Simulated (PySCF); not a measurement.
# SnB⁻ (triplet): basis, grid and Hamiltonian, part 2 of 4

PySCF 2.14.0; each run moves one setting of the base script, with the edits that it forces. The steps go on from the part before.

## (3) Density fitting auto

Edit 1 changes density fitting: none → auto.

File input.py:

```python
from pyscf import gto, scf, mcscf

mol = gto.M(
    atom='Sn 0 0 0; B 0 0 2.265',
    basis='def2-svp',
    ecp={'Sn': 'def2-svp'},
    charge=-1,
    spin=2,
    verbose=4,
)
mf = scf.ROHF(mol)
mf = mf.density_fit()
mf.kernel()
mc = mcscf.CASSCF(mf, 3, 2)
mc.kernel()
mc.analyze()
mf.dip_moment()
print('orbital energies (hartree):', mf.mo_energy[..., max(0, mol.nelec[1]-3):mol.nelec[0]+3].round(4))
```

On the command line:

```console
OMP_NUM_THREADS=1 python input.py
```

What it wrote:

```text
[... 20 set-up lines left out, the same as in an earlier log ...]
******** <class 'pyscf.df.df_jk.DFROHF'> ********
method = DFROHF
[... 10 set-up lines left out, the same as in an earlier log ...]
direct_scf = False
[... 2 set-up lines left out, the same as in an earlier log ...]
******** <class 'pyscf.df.df.DF'> ********
auxbasis = def2-svp-jkfit
init E= -214.592183859408
  HOMO = -0.542389737083252  LUMO = -0.306635877304078  gap/eV = 6.41519
cycle= 1 E= -236.639920810406  delta_E=  -22  |g|= 1.71  |ddm|= 4.52
  HOMO = 0.170814678158213  LUMO = 0.303690794141901  gap/eV = 3.61574
cycle= 2 E= -236.174933244633  delta_E= 0.465  |g|= 1.79  |ddm|= 4.09
  HOMO = 0.177224809120322  LUMO = 0.311893321742674  gap/eV = 3.66452
cycle= 3 E= -237.697957999045  delta_E= -1.52  |g|= 0.453  |ddm|= 2.82
  HOMO = 0.0876843785798265  LUMO = 0.207085484427312  gap/eV = 3.24907
cycle= 4 E= -237.836172771828  delta_E= -0.138  |g|= 0.253  |ddm|=  1.4
  HOMO = 0.0762347218512067  LUMO = 0.247997190740186  gap/eV = 4.67389
cycle= 5 E= -237.881993781545  delta_E= -0.0458  |g|= 0.0431  |ddm|= 0.281
  HOMO = 0.0723264735140043  LUMO = 0.256754896105427  gap/eV = 5.01855
cycle= 6 E= -237.885130680945  delta_E= -0.00314  |g|= 0.0164  |ddm|= 0.122
  HOMO = 0.0751502530804737  LUMO = 0.256483717258506  gap/eV = 4.93433
cycle= 7 E= -237.885900603993  delta_E= -0.00077  |g|= 0.00724  |ddm|= 0.0765
  HOMO = 0.0747715487190135  LUMO = 0.256445385362616  gap/eV = 4.94360
cycle= 8 E= -237.88619655865  delta_E= -0.000296  |g|= 0.00443  |ddm|= 0.0453
  HOMO = 0.0754591088216552  LUMO = 0.256783985663894  gap/eV = 4.93410
cycle= 9 E= -237.886303132428  delta_E= -0.000107  |g|= 0.00368  |ddm|= 0.0288
  HOMO = 0.0757590453409973  LUMO = 0.25728993078739  gap/eV = 4.93971
cycle= 10 E= -237.886361107857  delta_E= -5.8e-05  |g|= 0.00283  |ddm|= 0.0236
  HOMO = 0.0758537060101121  LUMO = 0.257786311541436  gap/eV = 4.95064
cycle= 11 E= -237.886396461013  delta_E= -3.54e-05  |g|= 0.00184  |ddm|= 0.0164
  HOMO = 0.0759040688936699  LUMO = 0.258101217091744  gap/eV = 4.95784
cycle= 12 E= -237.886419026884  delta_E= -2.26e-05  |g|= 0.00153  |ddm|= 0.0112
  HOMO = 0.0759322927450672  LUMO = 0.259046640895947  gap/eV = 4.98280
cycle= 13 E= -237.886477625706  delta_E= -5.86e-05  |g|= 0.0012  |ddm|= 0.0338
  HOMO = 0.0759128378315337  LUMO = 0.261473733719001  gap/eV = 5.04937
cycle= 14 E= -237.886569007425  delta_E= -9.14e-05  |g|= 0.00126  |ddm|= 0.0789
  HOMO = 0.07575656164438  LUMO = 0.261214822194469  gap/eV = 5.04658
cycle= 15 E= -237.886561866428  delta_E= 7.14e-06  |g|= 0.00129  |ddm|= 0.00813
  HOMO = 0.0768925545040657  LUMO = 0.261957150721647  gap/eV = 5.03586
cycle= 16 E= -237.886582663636  delta_E= -2.08e-05  |g|= 0.000871  |ddm|= 0.0244
  HOMO = 0.077571846669156  LUMO = 0.260302473640228  gap/eV = 4.97235
cycle= 17 E= -237.886608244142  delta_E= -2.56e-05  |g|= 0.00104  |ddm|= 0.0598
  HOMO = 0.0788904380426505  LUMO = 0.259019687421957  gap/eV = 4.90157
cycle= 18 E= -237.886610138445  delta_E= -1.89e-06  |g|= 0.000352  |ddm|= 0.00758
  HOMO = 0.0795203902940083  LUMO = 0.258400684591868  gap/eV = 4.86758
cycle= 19 E= -237.886610374123  delta_E= -2.36e-07  |g|= 9.64e-05  |ddm|= 0.00416
  HOMO = 0.0795465070259311  LUMO = 0.258382858803873  gap/eV = 4.86639
cycle= 20 E= -237.886610381907  delta_E= -7.78e-09  |g|= 4.22e-05  |ddm|= 0.000286
  HOMO = 0.0796322007535908  LUMO = 0.258317241591443  gap/eV = 4.86227
cycle= 21 E= -237.886610383435  delta_E= -1.53e-09  |g|= 9.82e-06  |ddm|= 0.000395
  HOMO = 0.0796153708780905  LUMO = 0.258322115624134  gap/eV = 4.86286
cycle= 22 E= -237.886610384234  delta_E= -7.99e-10  |g|= 8.23e-06  |ddm|= 0.000341
  HOMO = 0.0796259468262726  LUMO = 0.258314719046628  gap/eV = 4.86237
Extra cycle  E= -237.88661038425  delta_E= -1.61e-11  |g|= 8.7e-06  |ddm|= 3.08e-05
converged SCF energy = -237.88661038425

******** <class 'pyscf.mcscf.df.DFCASSCF'> ********
CAS (2e+0e, 3o), ncore = 13, nvir = 24
max_cycle_macro = 50
max_cycle_micro = 4
conv_tol = 1e-07
conv_tol_grad = None
orbital rotation max_stepsize = 0.02
orbital rotation threshold for CI restart = 0.01
augmented hessian ah_max_cycle = 30
augmented hessian ah_conv_tol = 1e-12
augmented hessian ah_linear dependence = 1e-14
augmented hessian ah_level shift = 1e-08
augmented hessian ah_start_tol = 2.5
augmented hessian ah_start_cycle = 3
augmented hessian ah_grad_trust_region = 3
kf_trust_region = 3
kf_interval = 4
ci_response_space = 4
ci_grad_trust_region = 3
with_dep4 0
natorb = False
canonicalization = True
sorting_mo_energy = False
ao2mo_level = 2
internal_rotation = False
******** <class 'pyscf.fci.direct_spin1.FCISolver'> ********
max. cycles = 50
conv_tol = 1e-08
davidson only = False
linear dependence = 1e-12
level shift = 0.001
max iter space = 12
nroots = 1
pspace_size = 400
spin = None
DFCASCI/DFCASSCF: density fitting for JK matrix and 2e integral transformation
CASCI E = -237.886610384287  S^2 = 2.0000000
Set conv_tol_grad to 0.000316228
macro iter   1 (  1 JK    1 micro), CASSCF E = -237.886610384287  dE =  0.00000000e+00  S^2 = 2.0000000
               |grad[o]|=4.25e-06  |grad[c]|=5.16e-15  |ddm|=    0  |maxRot[o]|=    0
1-step CASSCF converged in   1 macro (  1 JK   1 micro) steps
CASSCF canonicalization
Density matrix diagonal elements [1.00000000e+00 1.00000000e+00 3.25089954e-10]
CASSCF energy = -237.886610384287
CASCI E = -237.886610384287  E(CI) = -0.486216382540448  S^2 = 2.0000000
Natural occ [ 1.00000000e+00  1.00000000e+00 -1.11022302e-16]
Natural orbital (expansion on meta-Lowdin AOs) in CAS space
               #1        #2        #3
0 Sn 4s         -0.00000  -0.00171   0.00000
0 Sn 5s          0.00000   0.08819  -0.00000
0 Sn 6s         -0.00000   0.11410  -0.00000
0 Sn 7s          0.00000  -0.06350  -0.00000
0 Sn 4px        -0.00000   0.05444  -0.00000
0 Sn 4py        -0.00428   0.00000  -0.00327
0 Sn 4pz         0.06259   0.00000   0.04789
0 Sn 5px         0.00000  -0.12780  -0.00000
0 Sn 5py         0.00114  -0.00000   0.00166
0 Sn 5pz        -0.01667   0.00000  -0.02436
0 Sn 6px         0.00000  -0.07932   0.00000
0 Sn 6py        -0.03715   0.00000  -0.05568
0 Sn 6pz         0.54360   0.00000   0.81465
0 Sn 7px        -0.00000  -0.24337  -0.00000
0 Sn 7py        -0.00112  -0.00000  -0.01114
0 Sn 7pz         0.01640  -0.00000   0.16300
0 Sn 4dxy       -0.08475  -0.00000   0.10845
0 Sn 4dyz        0.00000  -0.02878   0.00000
0 Sn 4dz^2       0.00579  -0.00000  -0.00741
0 Sn 4dxz        0.00000   0.00049   0.00000
0 Sn 4dx2-y2    -0.00000   0.00004   0.00000
0 Sn 5dxy       -0.02728  -0.00000   0.07033
0 Sn 5dyz        0.00000   0.02607   0.00000
0 Sn 5dz^2       0.00186  -0.00000  -0.00481
0 Sn 5dxz       -0.00000   0.00061  -0.00000
0 Sn 5dx2-y2     0.00000   0.00010  -0.00000
1 B 1s           0.00000  -0.00426  -0.00000
1 B 2s           0.00000  -0.30457  -0.00000
1 B 3s          -0.00000   0.00885   0.00000
1 B 2px          0.05474  -0.00000  -0.03551
1 B 2py         -0.80090  -0.00000   0.51963
1 B 2pz         -0.00000   0.88217  -0.00000
1 B 3px         -0.01427   0.00000   0.00786
1 B 3py          0.20878   0.00000  -0.11496
1 B 3pz          0.00000  -0.12932   0.00000
1 B 3dxy         0.00000   0.00053   0.00000
1 B 3dyz        -0.04924  -0.00000  -0.04797
1 B 3dz^2        0.00000   0.03196   0.00000
1 B 3dxz         0.00337   0.00000   0.00328
1 B 3dx2-y2     -0.00000   0.00386  -0.00000
<mo_coeff-mcscf|mo_coeff-hf>  1      1        1.00000000
<mo_coeff-mcscf|mo_coeff-hf>  2      2        1.00000000
<mo_coeff-mcscf|mo_coeff-hf>  3      3        1.00000000
<mo_coeff-mcscf|mo_coeff-hf>  4      4        1.00000000
<mo_coeff-mcscf|mo_coeff-hf>  5      5        1.00000000
<mo_coeff-mcscf|mo_coeff-hf>  6      6        1.00000000
<mo_coeff-mcscf|mo_coeff-hf>  7      7        1.00000000
<mo_coeff-mcscf|mo_coeff-hf>  8      8        1.00000000
<mo_coeff-mcscf|mo_coeff-hf>  9      9        1.00000000
<mo_coeff-mcscf|mo_coeff-hf>  10     10       1.00000000
<mo_coeff-mcscf|mo_coeff-hf>  11     11       1.00000000
<mo_coeff-mcscf|mo_coeff-hf>  12     12       1.00000000
<mo_coeff-mcscf|mo_coeff-hf>  13     13       1.00000000
<mo_coeff-mcscf|mo_coeff-hf>  14     14       1.00000000
<mo_coeff-mcscf|mo_coeff-hf>  15     15       1.00000000
<mo_coeff-mcscf|mo_coeff-hf>  16     16       1.00000000
<mo_coeff-mcscf|mo_coeff-hf>  17     17       1.00000000
<mo_coeff-mcscf|mo_coeff-hf>  18     18       1.00000000
<mo_coeff-mcscf|mo_coeff-hf>  19     19       1.00000000
<mo_coeff-mcscf|mo_coeff-hf>  20     20       1.00000000
<mo_coeff-mcscf|mo_coeff-hf>  21     21       1.00000000
<mo_coeff-mcscf|mo_coeff-hf>  22     22       1.00000000
<mo_coeff-mcscf|mo_coeff-hf>  23     23       1.00000000
<mo_coeff-mcscf|mo_coeff-hf>  24     24       1.00000000
<mo_coeff-mcscf|mo_coeff-hf>  25     25       1.00000000
<mo_coeff-mcscf|mo_coeff-hf>  26     26       1.00000000
<mo_coeff-mcscf|mo_coeff-hf>  27     27       1.00000000
<mo_coeff-mcscf|mo_coeff-hf>  28     28       1.00000000
<mo_coeff-mcscf|mo_coeff-hf>  29     29       1.00000000
<mo_coeff-mcscf|mo_coeff-hf>  30     30       1.00000000
<mo_coeff-mcscf|mo_coeff-hf>  31     31       1.00000000
<mo_coeff-mcscf|mo_coeff-hf>  32     32       1.00000000
<mo_coeff-mcscf|mo_coeff-hf>  33     33       1.00000000
<mo_coeff-mcscf|mo_coeff-hf>  34     34       1.00000000
<mo_coeff-mcscf|mo_coeff-hf>  35     35       1.00000000
<mo_coeff-mcscf|mo_coeff-hf>  36     36       1.00000000
<mo_coeff-mcscf|mo_coeff-hf>  37     37       1.00000000
<mo_coeff-mcscf|mo_coeff-hf>  38     38       1.00000000
<mo_coeff-mcscf|mo_coeff-hf>  39     39       1.00000000
<mo_coeff-mcscf|mo_coeff-hf>  40     40       1.00000000
** Largest CI components **
  [alpha occ-orbitals] [beta occ-orbitals]            CI coefficient
  [0 1]                []                              0.999999999837
 ** Mulliken pop on meta-lowdin orthogonal AOs  **
 ** Mulliken pop  **
pop of  0 Sn 4s           1.79170
pop of  0 Sn 5s           1.87267
pop of  0 Sn 6s           0.09737
pop of  0 Sn 7s           0.16464
pop of  0 Sn 4px          0.02829
pop of  0 Sn 4py          0.40476
pop of  0 Sn 4pz          0.39585
pop of  0 Sn 5px          1.82700
pop of  0 Sn 5py          1.60785
pop of  0 Sn 5pz          1.60786
pop of  0 Sn 6px          0.14740
pop of  0 Sn 6py          1.12357
pop of  0 Sn 6pz          0.30277
pop of  0 Sn 7px          0.26495
pop of  0 Sn 7py          0.00380
pop of  0 Sn 7pz          0.00093
pop of  0 Sn 4dxy         1.76469
pop of  0 Sn 4dyz         1.77573
pop of  0 Sn 4dz^2        1.76112
pop of  0 Sn 4dxz         1.75973
pop of  0 Sn 4dx2-y2      1.99890
pop of  0 Sn 5dxy         0.21160
pop of  0 Sn 5dyz         0.16391
pop of  0 Sn 5dz^2        0.21150
pop of  0 Sn 5dxz         0.23991
pop of  0 Sn 5dx2-y2      0.00110
pop of  1 B 1s            1.99993
pop of  1 B 2s            1.82521
pop of  1 B 3s            0.03804
pop of  1 B 2px           0.77764
pop of  1 B 2py           0.66248
pop of  1 B 2pz           0.95229
pop of  1 B 3px           0.09013
pop of  1 B 3py           0.04890
pop of  1 B 3pz           0.03013
pop of  1 B 3dxy          0.00000
pop of  1 B 3dyz          0.00957
pop of  1 B 3dz^2         0.02072
pop of  1 B 3dxz          0.01499
pop of  1 B 3dx2-y2       0.00037
 ** Mulliken atomic charges  **
charge of    0Sn =      0.47039
charge of    1B =     -1.47039
Mulliken spin population analysis on meta-Lowdin AOs:
 ** Mulliken pop on meta-lowdin orthogonal AOs  **
 ** Mulliken pop  **
pop of  0 Sn 4s           0.00000
pop of  0 Sn 5s           0.00778
pop of  0 Sn 6s           0.01302
pop of  0 Sn 7s           0.00403
pop of  0 Sn 4px          0.00296
pop of  0 Sn 4py          0.00002
pop of  0 Sn 4pz          0.00392
pop of  0 Sn 5px          0.01633
pop of  0 Sn 5py          0.00000
pop of  0 Sn 5pz          0.00028
pop of  0 Sn 6px          0.00629
pop of  0 Sn 6py          0.00138
pop of  0 Sn 6pz          0.29550
pop of  0 Sn 7px          0.05923
pop of  0 Sn 7py          0.00000
pop of  0 Sn 7pz          0.00027
pop of  0 Sn 4dxy         0.00718
pop of  0 Sn 4dyz         0.00083
pop of  0 Sn 4dz^2        0.00003
pop of  0 Sn 4dxz         0.00000
pop of  0 Sn 4dx2-y2      0.00000
pop of  0 Sn 5dxy         0.00074
pop of  0 Sn 5dyz         0.00068
pop of  0 Sn 5dz^2        0.00000
pop of  0 Sn 5dxz         0.00000
pop of  0 Sn 5dx2-y2      0.00000
pop of  1 B 1s            0.00002
pop of  1 B 2s            0.09276
pop of  1 B 3s            0.00008
pop of  1 B 2px           0.00300
pop of  1 B 2py           0.64145
pop of  1 B 2pz           0.77822
pop of  1 B 3px           0.00020
pop of  1 B 3py           0.04359
pop of  1 B 3pz           0.01672
pop of  1 B 3dxy          0.00000
pop of  1 B 3dyz          0.00242
pop of  1 B 3dz^2         0.00102
pop of  1 B 3dxz          0.00001
pop of  1 B 3dx2-y2       0.00001
 ** Mulliken atomic charges  **
charge of    0Sn =     21.57952
charge of    1B =      3.42048
spop of 0 Sn 4s         0.00000
spop of 0 Sn 5s         0.00778
spop of 0 Sn 6s         0.01302
spop of 0 Sn 7s         0.00403
spop of 0 Sn 4px        0.00296
spop of 0 Sn 4py        0.00002
spop of 0 Sn 4pz        0.00392
spop of 0 Sn 5px        0.01633
spop of 0 Sn 5py        0.00000
spop of 0 Sn 5pz        0.00028
spop of 0 Sn 6px        0.00629
spop of 0 Sn 6py        0.00138
spop of 0 Sn 6pz        0.29550
spop of 0 Sn 7px        0.05923
spop of 0 Sn 7py        0.00000
spop of 0 Sn 7pz        0.00027
spop of 0 Sn 4dxy       0.00718
spop of 0 Sn 4dyz       0.00083
spop of 0 Sn 4dz^2      0.00003
spop of 0 Sn 4dxz       0.00000
spop of 0 Sn 4dx2-y2    0.00000
spop of 0 Sn 5dxy       0.00074
spop of 0 Sn 5dyz       0.00068
spop of 0 Sn 5dz^2      0.00000
spop of 0 Sn 5dxz       0.00000
spop of 0 Sn 5dx2-y2    0.00000
spop of 1 B 1s          0.00002
spop of 1 B 2s          0.09276
spop of 1 B 3s          0.00008
spop of 1 B 2px         0.00300
spop of 1 B 2py         0.64145
spop of 1 B 2pz         0.77822
spop of 1 B 3px         0.00020
spop of 1 B 3py         0.04359
spop of 1 B 3pz         0.01672
spop of 1 B 3dxy        0.00000
spop of 1 B 3dyz        0.00242
spop of 1 B 3dz^2       0.00102
spop of 1 B 3dxz        0.00001
spop of 1 B 3dx2-y2     0.00001
Mulliken atomic spins:
spin of  0Sn =      0.42048
spin of  1B =      1.57952

WARN: System has nonzero charge -1; the dipole moment is origin-dependent.
Location of origin: [0. 0. 0.]

Dipole moment(X, Y, Z, Debye): -0.00000,  0.00000, -4.24034
orbital energies (hartree): [-0.3931 -0.194  -0.0255  0.0585  0.0796  0.2583  0.2642  0.3395]
```

Wall time 2.2 s (1 thread of Arm Neoverse N1, shared host).

Result: E(SCF) = -237.886610 Eh (+0.0017 eV from the base), E(CAS) − E(SCF) = 0.00000 Eh.

Natural occupations of the active orbitals: 1.00, 1.00, 0.00. All lie within 0.1 of a whole number.

[end of part 2 of 4]
